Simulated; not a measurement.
# ZnTe3O: one candidate of a structure search, part 2 of 4

Where does this trial cell of ZnTe3O go when cell and atoms are let free?

DFT PBE, scalar-relativistic, plane waves, PAW.

**3. A loose first relaxation**

The input, input.yaml:

```yaml
crystal:
  lattice:
    - [3.38314823, -3.42680197, 0.0]
    - [3.38314823, 3.42680197, 0.0]
    - [0.0, 0.0, 4.80734488]
  atoms:
    - { symbol: Zn, position: [0.5, 0.5, 0.0] }
    - { symbol: Te, position: [0.5, 0.5, 0.5] }
    - { symbol: Te, position: [0.5, 0.0, 0.0] }
    - { symbol: Te, position: [0.0, 0.5, 0.0] }
    - { symbol: O, position: [0.0, 0.0, 0.5] }
basis:
  ecutwfc: 420
kpoints:
  mp_grid: { grid: [4, 4, 4] }
hamiltonian:
  xc: pbe
scf:
  occupations: { method: gaussian, width: 0.1 }
  lower_state_search: "off"
output:
  forces: true
  stress: true
  eigenvalues: true
relax:
  adjacent_minimum: "off"
  f_tol: 0.04
  max_steps: 70
  cell: { stress_tol: 0.4 }
```

The run is started by

```sh
$ dft run input.yaml --threads 1 --pin off --max-ram 2560MiB --backend cpu --events-out ev --progress --plain --runs-dir out
```

Log:

```text
Warning: RAYON_NUM_THREADS=1 ignored (pool sized by the plan → 1); use --threads N
Engine: dft, x86_64-unknown-linux-gnu
Pseudopotentials: kind: paw
Pseudopotential: Zn, paw, valence charge 12, recommended cutoff 420 eV (normal), Zn.paw
Pseudopotential: Te, paw, valence charge 16, recommended cutoff 420 eV (normal), Te.paw
Pseudopotential: O, paw, valence charge 6, recommended cutoff 420 eV (normal), O.paw
Functional definition: PBE
  parameter kappa = 0.804
  parameter beta = 0.06672455060314922
  exchange = pbe_x(kappa = kappa, mu = beta*pi^2/3)
  correlation = pbe_c(beta = beta)
Crystal: 5 atoms, lattice volume = 111.467 Å³
Basis set: ecut = 420 eV, 2121 PW (Γ), exchange–correlation on 72×72×72 points (8 copies of the dense FFT grid, shifted against one another)
Bands: 40, of which v1, the nominal top of the filled ones, is band 33 counted from 1 (32 counted from 0)
Symmetry: 8 space group operations
Space group: Cmmm (ITA 65), of the structure as read, at distance tolerance 4.8e-5 Å
k-points: 21 of 64
Non-local potential: Zn, projectors of the file, l = 0: 2, l = 1: 2, l = 2: 3, l = 3: 1
Non-local potential: Te, projectors of the file, l = 0: 2, l = 1: 2, l = 2: 2, l = 3: 2
Non-local potential: O, projectors of the file, l = 0: 2, l = 1: 2, l = 2: 1
PAW form: soft (Blöchl's): semilocal exchange-correlation on the pseudo side does not see the compensation charge
PAW one-centre angular grid: Zn, 590 points (default); XC on 64 Gauss nodes
PAW one-centre angular grid: Te, 590 points (default); XC on 64 Gauss nodes
PAW one-centre angular grid: O, 110 points (default); XC on 64 Gauss nodes
Initial density: superposition of atomic densities (neutral atoms: chi_scale 0, normalization atom), corrected by the library's trained network
Initial wavefunctions: pseudopotential atomic-orbital guess
Functional: x = pbe(κ = 0.804, μ = 0.2195149727645171), c = pbe(β = 0.06672455060314922)
SCF iter   1: F=—  HF=-24818.052366 eV  |F-HF|=—  |Δ(HF+E_count)|=         —  Δρ=1.89e-3  dr2=4.97e-3  ethr=1.77e-3  ⟨swp⟩=9.0  Hψ=3863  notcnv=0
preconditioner: auto → Kerker (q_TF=auto, 2.500 Å⁻¹)  [metal: Δε(μ)=0.013 eV  Ē_g=10.233 eV  σ=0.100 eV  W_gap=0.07  n_scr=26 (ndim 8)  ℏωp=21.1 eV  f_vac=0.000  D(μ)=4.82/eV (n_scr^D=32)]
SCF iter   2: F=—  HF=-24818.052092 eV  |F-HF|=—  |Δ(HF+E_count)|=   2.74e-4  Δρ=9.43e-4  dr2=9.49e-4  ethr=7.53e-6  ⟨swp⟩=2.0  Hψ=1611  notcnv=0
SCF iter   3: F=—  HF=-24818.052228 eV  |F-HF|=—  |Δ(HF+E_count)|=   1.36e-4  Δρ=4.27e-4  dr2=1.97e-4  ethr=1.44e-6  ⟨swp⟩=3.0  Hψ=1712  notcnv=0
SCF iter   4: F=—  HF=-24818.052313 eV  |F-HF|=—  |Δ(HF+E_count)|=   8.44e-5  Δρ=1.39e-4  dr2=1.96e-5  ethr=2.98e-7  ⟨swp⟩=2.0  Hψ=1130  notcnv=0
SCF iter   5: F=—  HF=-24818.052348 eV  |F-HF|=—  |Δ(HF+E_count)|=   3.50e-5  Δρ=4.70e-5  dr2=2.16e-6  ethr=2.96e-8  ⟨swp⟩=2.4  Hψ=1417  notcnv=0
SCF iter   6: F=—  HF=-24818.052348 eV  |F-HF|=—  |Δ(HF+E_count)|=   1.17e-7  Δρ=4.97e-5  dr2=2.81e-6  ethr=3.28e-9  ⟨swp⟩=2.0  Hψ=1146  notcnv=0
SCF iter   7: F=—  HF=-24818.052347 eV  |F-HF|=—  |Δ(HF+E_count)|=   7.34e-7  Δρ=1.90e-5  dr2=6.88e-7  ethr=3.28e-9  ⟨swp⟩=2.0  Hψ=980  notcnv=0
SCF iter   8: F=—  HF=-24818.052347 eV  |F-HF|=—  |Δ(HF+E_count)|=   5.67e-8  Δρ=7.79e-6  dr2=1.27e-7  ethr=1.04e-9  ⟨swp⟩=2.0  Hψ=1026  notcnv=0
SCF iter   9: F=-24818.052347 eV  HF=-24818.052347 eV  |F-HF|=1.20e-8  |Δ(HF+E_count)|=   2.53e-9  Δρ=2.49e-6  dr2=1.37e-8  ethr=1.52e-10  ⟨swp⟩=8.2  Hψ=3126  notcnv=0
SCF 1 converged in 9 iterations: F = -24818.052347 eV  dr2 = 1.37e-8
relax step   1: F+E_penalty+E_count = -24818.05234670 eV  Δ(F+E_penalty+E_count) = +0.000e0 eV  max|allowed force component| = 1.073e-29 eV/Å  Δτ_max = 0.0000 Å  P = +15.990 GPa  Ω = 111.467 Å³  (9 SCF iters, dr2 threshold 1.00e-7 eV, accepted)
Crystal: 5 atoms, lattice volume = 127.679 Å³
Basis set: ecut = 420 eV, 2511 PW (Γ), exchange–correlation on 72×72×72 points (8 copies of the dense FFT grid, shifted against one another)
Initial density: handed on by an earlier stage of this run
Initial wavefunctions: those handed on with the density
iter 1 solved again at ethr=8.97e-4 eV; its pass at ethr=3.10e-3 eV (dr2=5.92e-1 eV) is discarded
SCF iter   1: F=—  HF=-24819.051949 eV  |F-HF|=—  |Δ(HF+E_count)|=         —  Δρ=1.58e-2  dr2=5.86e-1  ethr=8.97e-4  ⟨swp⟩=1.0  Hψ=4741  notcnv=0
preconditioner: auto → LDOS  [metal: Δε(μ)=0.027 eV  Ē_g=9.579 eV  σ=0.100 eV  W_gap=0.15  n_scr=26 (ndim 8)  ℏωp=19.7 eV  f_vac=0.013  D(μ)=6.74/eV (n_scr^D=80)  β→1.0]
SCF iter   2: F=—  HF=-24819.023272 eV  |F-HF|=—  |Δ(HF+E_count)|=   2.87e-2  Δρ=5.94e-3  dr2=4.06e-2  ethr=8.88e-4  ⟨swp⟩=2.1  Hψ=961  notcnv=0
SCF iter   3: F=—  HF=-24819.032721 eV  |F-HF|=—  |Δ(HF+E_count)|=   9.45e-3  Δρ=6.13e-3  dr2=2.83e-2  ethr=6.16e-5  ⟨swp⟩=3.0  Hψ=1541  notcnv=0  defer=15
SCF iter   4: F=—  HF=-24819.017953 eV  |F-HF|=—  |Δ(HF+E_count)|=   1.48e-2  Δρ=8.73e-4  dr2=1.01e-3  ethr=4.28e-5  ⟨swp⟩=3.0  Hψ=1316  notcnv=0  defer=15
SCF iter   5: F=—  HF=-24819.017880 eV  |F-HF|=—  |Δ(HF+E_count)|=   7.32e-5  Δρ=1.75e-4  dr2=3.00e-5  ethr=1.54e-6  ⟨swp⟩=2.0  Hψ=1030  notcnv=0  defer=9
SCF iter   6: F=—  HF=-24819.017764 eV  |F-HF|=—  |Δ(HF+E_count)|=   1.16e-4  Δρ=5.28e-5  dr2=1.63e-6  ethr=4.55e-8  ⟨swp⟩=2.1  Hψ=1154  notcnv=0  defer=9
SCF iter   7: F=-24819.017764 eV  HF=-24819.017764 eV  |F-HF|=1.07e-7  |Δ(HF+E_count)|=   7.02e-8  Δρ=2.24e-5  dr2=2.67e-7  ethr=7.58e-10  ⟨swp⟩=9.2  Hψ=3773  notcnv=0
SCF 2 converged in 7 iterations: F = -24819.017764 eV  dr2 = 2.67e-7
relax step   2: F+E_penalty+E_count = -24819.01776364 eV  Δ(F+E_penalty+E_count) = -9.654e-1 eV  max|allowed force component| = 9.466e-30 eV/Å  Δτ_max = 0.0000 Å  P = +4.628 GPa  Ω = 127.679 Å³  energy of the carried Pulay correction = -1.556e-2 eV  (7 SCF iters, dr2 threshold 5.00e-7 eV, accepted)
Crystal: 5 atoms, lattice volume = 135.767 Å³
Basis set: ecut = 420 eV, 2659 PW (Γ), exchange–correlation on 72×72×72 points (8 copies of the dense FFT grid, shifted against one another)
iter 1 solved again at ethr=2.48e-4 eV; its pass at ethr=3.10e-3 eV (dr2=1.63e-1 eV) is discarded
SCF iter   1: F=—  HF=-24819.187285 eV  |F-HF|=—  |Δ(HF+E_count)|=         —  Δρ=8.23e-3  dr2=1.62e-1  ethr=2.48e-4  ⟨swp⟩=2.0  Hψ=4250  notcnv=0
preconditioner: auto → LDOS  [metal: Δε(μ)=0.016 eV  Ē_g=9.319 eV  σ=0.100 eV  W_gap=0.09  n_scr=26 (ndim 8)  ℏωp=19.1 eV  f_vac=0.018  D(μ)=8.52/eV (n_scr^D=80)  β→1.0]
SCF iter   2: F=—  HF=-24819.180369 eV  |F-HF|=—  |Δ(HF+E_count)|=   6.92e-3  Δρ=4.09e-3  dr2=1.82e-2  ethr=2.45e-4  ⟨swp⟩=1.0  Hψ=842  notcnv=0
SCF iter   3: F=—  HF=-24819.181163 eV  |F-HF|=—  |Δ(HF+E_count)|=   7.94e-4  Δρ=3.46e-3  dr2=7.04e-3  ethr=2.76e-5  ⟨swp⟩=2.3  Hψ=1343  notcnv=0
SCF iter   4: F=—  HF=-24819.178383 eV  |F-HF|=—  |Δ(HF+E_count)|=   2.78e-3  Δρ=4.87e-4  dr2=3.92e-4  ethr=1.07e-5  ⟨swp⟩=2.1  Hψ=1304  notcnv=0
SCF iter   5: F=—  HF=-24819.178248 eV  |F-HF|=—  |Δ(HF+E_count)|=   1.36e-4  Δρ=2.31e-4  dr2=3.54e-5  ethr=5.95e-7  ⟨swp⟩=1.7  Hψ=1019  notcnv=0
SCF iter   6: F=—  HF=-24819.178248 eV  |F-HF|=—  |Δ(HF+E_count)|=   7.53e-7  Δρ=6.67e-5  dr2=4.09e-6  ethr=5.37e-8  ⟨swp⟩=1.8  Hψ=989  notcnv=0
SCF iter   7: F=-24819.178247 eV  HF=-24819.178247 eV  |F-HF|=9.33e-8  |Δ(HF+E_count)|=   1.21e-6  Δρ=1.27e-5  dr2=2.12e-7  ethr=7.58e-10  ⟨swp⟩=9.1  Hψ=4027  notcnv=0
SCF 3 converged in 7 iterations: F = -24819.178247 eV  dr2 = 2.12e-7
relax step   3: F+E_penalty+E_count = -24819.17824699 eV  Δ(F+E_penalty+E_count) = -1.605e-1 eV  max|allowed force component| = 1.641e-29 eV/Å  Δτ_max = 0.0000 Å  P = +1.132 GPa  Ω = 135.767 Å³  energy of the carried Pulay correction = -2.260e-2 eV  (7 SCF iters, dr2 threshold 5.00e-7 eV, accepted)
[... from here on, the SCF cycles and remarks between the steps are left out ...]
relax step   4: F+E_penalty+E_count = -24819.28569653 eV  Δ(F+E_penalty+E_count) = -1.074e-1 eV  max|allowed force component| = 1.988e-29 eV/Å  Δτ_max = 0.0000 Å  P = -0.693 GPa  Ω = 140.267 Å³  energy of the carried Pulay correction = -2.639e-2 eV  (7 SCF iters, dr2 threshold 5.00e-7 eV, accepted)
relax step   5: F+E_penalty+E_count = -24819.50125402 eV  Δ(F+E_penalty+E_count) = -2.156e-1 eV  max|allowed force component| = 1.022e-28 eV/Å  Δτ_max = 0.0000 Å  P = -1.712 GPa  Ω = 140.994 Å³  energy of the carried Pulay correction = -2.707e-2 eV  (8 SCF iters, dr2 threshold 5.00e-7 eV, accepted)
relax step   6: F+E_penalty+E_count = -24819.75997346 eV  Δ(F+E_penalty+E_count) = -2.587e-1 eV  max|allowed force component| = 1.294e-29 eV/Å  Δτ_max = 0.0000 Å  P = -1.320 GPa  Ω = 137.488 Å³  energy of the carried Pulay correction = -2.430e-2 eV  (8 SCF iters, dr2 threshold 5.00e-7 eV, accepted)
relax step   7: F+E_penalty+E_count = -24819.92652412 eV  Δ(F+E_penalty+E_count) = -1.666e-1 eV  max|allowed force component| = 4.986e-29 eV/Å  Δτ_max = 0.0000 Å  P = +0.253 GPa  Ω = 132.543 Å³  energy of the carried Pulay correction = -2.020e-2 eV  (8 SCF iters, dr2 threshold 5.00e-7 eV, accepted)
relax step   8: F+E_penalty+E_count = -24819.93787701 eV  Δ(F+E_penalty+E_count) = -1.135e-2 eV  max|allowed force component| = 5.049e-30 eV/Å  Δτ_max = 0.0000 Å  P = -0.871 GPa  Ω = 134.676 Å³  energy of the carried Pulay correction = -2.205e-2 eV  (8 SCF iters, dr2 threshold 5.00e-7 eV, accepted)
relax step   9: F+E_penalty+E_count = -24819.95016792 eV  Δ(F+E_penalty+E_count) = -1.229e-2 eV  max|allowed force component| = 1.073e-29 eV/Å  Δτ_max = 0.0000 Å  P = +0.270 GPa  Ω = 132.049 Å³  energy of the carried Pulay correction = -1.981e-2 eV  (6 SCF iters, dr2 threshold 5.00e-7 eV, accepted)
relax step  10: F+E_penalty+E_count = -24819.95018751 eV  Δ(F+E_penalty+E_count) = -1.960e-5 eV  max|allowed force component| = 4.291e-29 eV/Å  Δτ_max = 0.0000 Å  P = -0.210 GPa  Ω = 132.586 Å³  energy of the carried Pulay correction = -2.028e-2 eV  (6 SCF iters, dr2 threshold 5.00e-7 eV, accepted)
relax step  11: F+E_penalty+E_count = -24819.95091392 eV  Δ(F+E_penalty+E_count) = -7.264e-4 eV  max|allowed force component| = 2.398e-29 eV/Å  Δτ_max = 0.0000 Å  P = +0.000 GPa  Ω = 132.351 Å³  energy of the carried Pulay correction = -2.007e-2 eV  (5 SCF iters, dr2 threshold 5.00e-7 eV, accepted)
relax step  12: F+E_penalty+E_count = -24820.30064973 eV  Δ(F+E_penalty+E_count) = -3.497e-1 eV  max|allowed force component| = 1.010e-29 eV/Å  Δτ_max = 0.0000 Å  P = +2.994 GPa  Ω = 132.351 Å³  stress off target by 6.89e0 GPa  SCF on the basis re-selected at this cell (its energy is not comparable with the rows above)  (9 SCF iters)
relax step  13: F+E_penalty+E_count = -24820.50081858 eV  Δ(F+E_penalty+E_count) = -2.002e-1 eV  max|allowed force component| = 1.010e-29 eV/Å  Δτ_max = 0.0000 Å  P = +2.247 GPa  Ω = 135.725 Å³  energy of the carried Pulay correction = -3.403e-3 eV  (7 SCF iters, dr2 threshold 5.00e-7 eV, accepted)
relax step  14: F+E_penalty+E_count = -24820.61188093 eV  Δ(F+E_penalty+E_count) = -1.111e-1 eV  max|allowed force component| = 1.010e-29 eV/Å  Δτ_max = 0.0000 Å  P = +1.142 GPa  Ω = 140.260 Å³  energy of the carried Pulay correction = -8.617e-3 eV  (7 SCF iters, dr2 threshold 5.00e-7 eV, accepted)
relax step  15: F+E_penalty+E_count = -24820.63803937 eV  Δ(F+E_penalty+E_count) = -2.616e-2 eV  max|allowed force component| = 3.376e-29 eV/Å  Δτ_max = 0.0000 Å  P = -0.099 GPa  Ω = 144.655 Å³  energy of the carried Pulay correction = -1.458e-2 eV  (7 SCF iters, dr2 threshold 5.00e-7 eV, accepted)
relax step  16: F+E_penalty+E_count = -24820.66586640 eV  Δ(F+E_penalty+E_count) = -2.783e-2 eV  max|allowed force component| = 1.893e-29 eV/Å  Δτ_max = 0.0000 Å  P = +0.021 GPa  Ω = 144.655 Å³  stress off target by 6.90e-1 GPa  SCF on the basis re-selected at this cell (its energy is not comparable with the rows above)  (7 SCF iters)
relax step  17: F+E_penalty+E_count = -24820.67280343 eV  Δ(F+E_penalty+E_count) = -6.937e-3 eV  max|allowed force component| = 1.010e-29 eV/Å  Δτ_max = 0.0000 Å  P = -0.086 GPa  Ω = 145.491 Å³  energy of the carried Pulay correction = -6.881e-4 eV  (6 SCF iters, dr2 threshold 5.00e-7 eV, accepted)
iter 1 solved again at ethr=1.53e-6 eV; its pass at ethr=3.10e-3 eV (dr2=1.01e-3 eV) is discarded
SCF iter   1: F=—  HF=-24820.671844 eV  |F-HF|=—  |Δ(HF+E_count)|=         —  Δρ=2.03e-4  dr2=4.02e-6  ethr=1.53e-6  ⟨swp⟩=3.0  Hψ=5559  notcnv=0
eigensolver tolerance schedule: the retry pair's looser diagonalisation over-reported the residual by 249.49 of it (diagonalisation noise at 0.14 of the residual, at the tolerance the schedule requests for it); recorded, not acted on — ethr = c·dr2/N_el stays at c = 1.0e-1
preconditioner: auto → LDOS  [metal: Δε(μ)=0.002 eV  Ē_g=9.213 eV  σ=0.100 eV  W_gap=0.01  n_scr=28 (ndim 8)  ℏωp=18.5 eV  f_vac=0.096  D(μ)=7.18/eV (n_scr^D=70)  β→1.0]
SCF iter   2: F=—  HF=-24820.673624 eV  |F-HF|=—  |Δ(HF+E_count)|=   1.78e-3  Δρ=4.40e-5  dr2=2.59e-6  ethr=6.09e-9  ⟨swp⟩=2.6  Hψ=1249  notcnv=0
SCF iter   3: F=—  HF=-24820.673622 eV  |F-HF|=—  |Δ(HF+E_count)|=   2.36e-6  Δρ=1.51e-5  dr2=1.20e-7  ethr=3.92e-9  ⟨swp⟩=2.0  Hψ=1108  notcnv=0
SCF iter   4: F=—  HF=-24820.673624 eV  |F-HF|=—  |Δ(HF+E_count)|=   1.81e-6  Δρ=6.79e-6  dr2=3.82e-8  ethr=1.82e-10  ⟨swp⟩=2.0  Hψ=1116  notcnv=0
SCF iter   5: F=—  HF=-24820.673624 eV  |F-HF|=—  |Δ(HF+E_count)|=   3.46e-7  Δρ=3.43e-6  dr2=1.70e-8  ethr=5.78e-11  ⟨swp⟩=2.0  Hψ=1015  notcnv=0
SCF iter   6: F=-24820.673624 eV  HF=-24820.673624 eV  |F-HF|=5.09e-10  |Δ(HF+E_count)|=   4.80e-8  Δρ=8.46e-7  dr2=1.20e-9  ethr=4.85e-12  ⟨swp⟩=4.4  Hψ=3122  notcnv=0
SCF 18 converged in 6 iterations: F = -24820.673624 eV  dr2 = 1.20e-9
relax step  18: F+E_penalty+E_count = -24820.67362390 eV  Δ(F+E_penalty+E_count) = -8.205e-4 eV  max|allowed force component| = 1.010e-29 eV/Å  Δτ_max = 0.0000 Å  P = -0.084 GPa  Ω = 145.491 Å³  stress off target by 3.66e-1 GPa  SCF on the basis re-selected at this cell (its energy is not comparable with the rows above)  (6 SCF iters)
basis re-selected at this cell: Δ(F+E_penalty+E_count) = -8.205e-4 eV, ΔP = +0.002 GPa vs the last step (what re-selecting the basis moved, of the pressure what is left beyond the Pulay correction that the steps carried, after the strain that the cell walked since its last selection, with what the two solves' SCF thresholds leave and, on support functions, any second-order correction that the steps lacked; it is no measure of the basis error at this ecutwfc). This SCF's stress stands 3.66e-1 GPa from its target on what of the cell is left free (relax.cell.stress_tol is 4.00e-1 GPa) and its largest allowed force component is 1.01e-29 eV/Å (relax.f_tol is 4.00e-2 eV/Å): within both
SCF converged after 6 iterations
Free energy (F): -24820.673624 eV
Harris-Foulkes:  -24820.673624 eV  (|F-HF|=5.09e-10)
Internal energy: -24820.637715 eV  (E = F + TS)
E sigma→0 (E₀):  -24820.655670 eV
Entropy (-TS):   -0.035908 eV (-7.182 meV/atom)
Fermi energy:    6.060944 eV
--- Per-component energies (eV) ---
  E_band       = -910.149134
  E_kinetic    = 837.657364
  E_local      = -6871.143787  (includes V_loc(G=0)·N_el)
  E_nonlocal   = -269.650550
  E_hartree    = 3706.406621
  E_xc         = -579.295865
  E_vxc        = -452.095698  (∫ρ·V_xc dr)
  E_paw        = -15969.591648  (= ΣΔE_a)
  E_vpaw       = -1567.731177  (= ΣTr[D̂ρ^β])
  E_aug_tail   = 0.001352  (compensation charges beyond the density's cutoff)
  E_ewald      = -5675.021203
  E_smearing   = -0.035908  (= −TS)
  E_closure    = 0.000000  (closes the sum)
  Σ components = -24820.673624   (vs F -24820.673624, Δ=0.00e0)
--- Forces (eV/Å), atoms counted from 1 ---
  atom   1  Zn     0.00000000     0.00000000     0.00000000
  atom   2  Te     0.00000000     0.00000000     0.00000000
  atom   3  Te     0.00000000    -0.00000000     0.00000000
  atom   4  Te    -0.00000000     0.00000000     0.00000000
  atom   5  O      0.00000000     0.00000000     0.00000000
  max |Σ_I F_I| component: 1.26e-29 eV/Å
--- Stress (GPa, compression-positive) ---
       -0.365922       0.000000       0.000000
        0.000000       0.135447       0.000000
        0.000000       0.000000      -0.021630
  P = ⅓ Tr σ = -0.0840 GPa (-0.840 kbar)
--- Band table (eV; the first three rows and the last of 21) ---
  k-point 0: bands = ["-30.9494", "-30.9424", "-30.9213", "-30.9010", "-30.8372", "-30.8358", "-30.8023", "-30.7966", "-30.7368", "-30.7346", "-30.7006", "-30.6982", "-30.6822", "-30.6802", "-30.6547", "-9.2486", "-6.7742", "-4.4399", "-2.9237", "-1.1124", "-1.0542", "-1.0516", "-0.8383", "-0.7027", "0.1555", "1.9217", "2.6536", "2.7274", "4.7847", "5.0693", "5.2087", "5.4046", "5.8353", "6.0738", "6.5952", "8.5399", "10.6890", "10.9287", "11.1811", "12.2853"]
  k-point 1: bands = ["-30.9493", "-30.9424", "-30.9213", "-30.9010", "-30.8370", "-30.8355", "-30.8025", "-30.7966", "-30.7368", "-30.7346", "-30.7006", "-30.6982", "-30.6822", "-30.6802", "-30.6547", "-9.2415", "-6.7254", "-4.4530", "-2.9151", "-1.1263", "-1.1228", "-1.0676", "-1.0523", "-0.7003", "0.2070", "1.9743", "2.7759", "2.9111", "3.9558", "4.8115", "5.0474", "5.6901", "5.9182", "6.3925", "6.9090", "8.3803", "10.9844", "11.9978", "12.0589", "12.2571"]
  k-point 2: bands = ["-30.9491", "-30.9424", "-30.9213", "-30.9010", "-30.8369", "-30.8352", "-30.8028", "-30.7966", "-30.7368", "-30.7346", "-30.7006", "-30.6983", "-30.6822", "-30.6802", "-30.6547", "-9.2343", "-6.6734", "-4.4692", "-2.9065", "-1.3799", "-1.1394", "-1.0807", "-1.0530", "-0.6977", "0.2589", "2.0737", "2.9372", "3.1572", "3.5131", "4.4896", "4.6500", "5.5949", "5.8163", "6.2100", "8.2577", "9.1411", "10.9309", "11.3072", "12.2482", "12.6396"]
  k-point 20: bands = ["-30.9492", "-30.9424", "-30.9213", "-30.9010", "-30.8369", "-30.8354", "-30.8027", "-30.7960", "-30.7367", "-30.7346", "-30.7003", "-30.6983", "-30.6821", "-30.6803", "-30.6548", "-9.2287", "-6.4340", "-4.4135", "-2.7325", "-1.6560", "-1.3632", "-1.2587", "-1.1870", "-1.0902", "-0.5870", "1.3754", "2.4169", "2.9710", "5.7861", "5.8475", "6.0851", "6.4453", "6.5286", "6.5400", "8.6823", "9.4931", "9.9474", "10.1914", "11.4400", "11.5667"]
--- Relaxed structure (15 steps of the walk, 15 accepted, 3 SCFs on fresh bases) ---
  F+E_penalty+E_count = -24820.67362390 eV   max|allowed force component| = 1.010e-29 eV/Å   (the final SCF, on the basis selected at the relaxed cell)
  cell:  # Å, volume = 145.4911 Å³
    - [2.786090314173012, -4.8359127452465, 0.0]
    - [2.786090314173012, 4.8359127452465, 0.0]
    - [0.0, 0.0, 5.399241281481637]
  atoms:
    - { symbol: Zn, position: [0.5, 0.5, 0.0] }
    - { symbol: Te, position: [0.5, 0.5, 0.5] }
    - { symbol: Te, position: [0.5, 0.0, 0.0] }
    - { symbol: Te, position: [0.0, 0.5, 0.0] }
    - { symbol: O, position: [-2.55991601794445e-35, -4.1757224282907423e-35, 0.5] }
```

It took 2.2 min on 1 thread of Intel Xeon Platinum 8259CL at 2.50GHz (Skylake/Cascade Lake), shared host; peak memory 0.52 GiB.

Step by step:

| step | energy from step 1 (eV/cell) | largest force component (eV/Å) | pressure (GPa) | volume (Å³) |
| --- | --- | --- | --- | --- |
| 1 | 0.0000 | 0.0000 | 15.99 | 111.47 |
| 2 | -0.9654 | 0.0000 | 4.63 | 127.68 |
| 3 | -1.1259 | 0.0000 | 1.13 | 135.77 |
| 4 | -1.2333 | 0.0000 | -0.69 | 140.27 |
| 5 | -1.4489 | 0.0000 | -1.71 | 140.99 |
| 6 | -1.7076 | 0.0000 | -1.32 | 137.49 |
| 7 | -1.8742 | 0.0000 | 0.25 | 132.54 |
| 8 | -1.8855 | 0.0000 | -0.87 | 134.68 |
| 9 | -1.8978 | 0.0000 | 0.27 | 132.05 |
| 10 | -1.8978 | 0.0000 | -0.21 | 132.59 |
| 11 | -1.8986 | 0.0000 | 0.00 | 132.35 |
| 12 | -2.2483 | 0.0000 | 2.99 | 132.35 |
| 13 | -2.4485 | 0.0000 | 2.25 | 135.73 |
| 14 | -2.5595 | 0.0000 | 1.14 | 140.26 |
| 15 | -2.5857 | 0.0000 | -0.10 | 144.66 |
| 16 | -2.6135 | 0.0000 | 0.02 | 144.66 |
| 17 | -2.6205 | 0.0000 | -0.09 | 145.49 |
| 18 | -2.6213 | 0.0000 | -0.08 | 145.49 |

Step 1 is the start. Steps 12, 16, 18 each repeat the geometry before them on a plane-wave basis chosen anew, so the energy can jump there without any move.

Lengths and angles in the start's conventional setting:

|  | before | after | change |
| --- | --- | --- | --- |
| a (Å) | 6.766 | 5.572 | -17.6 % |
| b (Å) | 6.854 | 9.672 | +41.1 % |
| c (Å) | 4.807 | 5.399 | +12.3 % |
| volume (Å³/atom) | 22.29 | 29.10 | +30.5 % |
| shortest distance (Å) | 2.404 | 2.700 | +12.3 % |
| space group (0.01 Å) | Cmmm | Cmmm | same |

Forces and stress were held to the start's 8 operations: a distortion of lower symmetry was not tested.

(Continued in part 3 of 4.)
